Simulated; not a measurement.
I need energies of removing a hydrogen of C2H8GeO, SMILES C[O][GeH2][CH3]. Use the program's Python interface. Settings (for the species named): r2SCAN, 6-31G* basis, multiplicity 1.

```xyz
12

C     0.2341    2.0685    0.1847
O     0.8101    0.8554    0.1793
Ge   -0.4892   -0.3856   -0.1112
C     0.4361   -2.1397   -0.1005
H     0.9574    2.8867    0.3252
H    -0.5604    2.2105    0.9934
H    -0.2618    2.3224   -0.8084
H    -1.4771   -0.3005    1.0259
H    -1.1359   -0.1268   -1.4254
H     0.8533   -2.3288    0.9059
H    -0.4287   -2.9195   -0.2467
H     1.1391   -2.1978   -0.8882
```

`bde_c2h8geo.py`
```python
"""Cost of removing each kind of hydrogen from C2H8GeO, fragments frozen."""

import dft as az

params = {
    "basis_set": "6-31G*",
    "functional": "r2scan",
}


def energy(molecule, charge=0, unpaired=0):
    calc = (
        molecule.calculation()
        .basis(gaussian=params["basis_set"])
        .functional(params["functional"])
    )
    if charge:
        calc = calc.charge(charge)
    if unpaired:
        calc = calc.spin("collinear", total=unpaired)
    report = calc.run().report
    if report["published_state_doubts"]:
        print("  doubts:", report["published_state_doubts"])
    return report["free_energy_ev"]

def without(molecule, index):
    rest = az.Crystal.molecule()
    for i, site in enumerate(molecule.cartesian_sites):
        if i != index:
            rest = rest.atom(site.symbol, site.position_ang)
    return rest

mol = (
    az.Crystal.molecule()
    .atom("C", (0.2341, 2.0685, 0.1847))
    .atom("O", (0.8101, 0.8554, 0.1793))
    .atom("Ge", (-0.4892, -0.3856, -0.1112))
    .atom("C", (0.4361, -2.1397, -0.1005))
    .atom("H", (0.9574, 2.8867, 0.3252))
    .atom("H", (-0.5604, 2.2105, 0.9934))
    .atom("H", (-0.2618, 2.3224, -0.8084))
    .atom("H", (-1.4771, -0.3005, 1.0259))
    .atom("H", (-1.1359, -0.1268, -1.4254))
    .atom("H", (0.8533, -2.3288, 0.9059))
    .atom("H", (-0.4287, -2.9195, -0.2467))
    .atom("H", (1.1391, -2.1978, -0.8882))
)

whole = energy(mol, 0)
hydrogen = energy(az.Crystal.molecule().atom("H", (0, 0, 0)), 0, 1)
print(f"E(molecule) = {whole:.5f} eV, E(H) = {hydrogen:.5f} eV")
for index in [6, 8, 11]:
    radical = energy(without(mol, index), 0, 1)
    print(f"H{index}: homolysis {(radical + hydrogen - whole):.3f} eV")
```

```console
$ python bde_c2h8geo.py
E(molecule) = -60758.79022 eV, E(H) = -13.55744 eV
H6: homolysis 4.277 eV
H8: homolysis 3.672 eV
H11: homolysis 4.980 eV
```

What to keep in mind:
- The settings weren't tested for convergence.
- The geometry is a force-field or estimated start, not a minimum of this method, and the basis set is short of its limit. All parts are taken at fixed geometry, without zero-point energy.
- It ran for 39 s on 1 thread of Arm Neoverse V1 (shared host), peak memory 0.27 GiB.
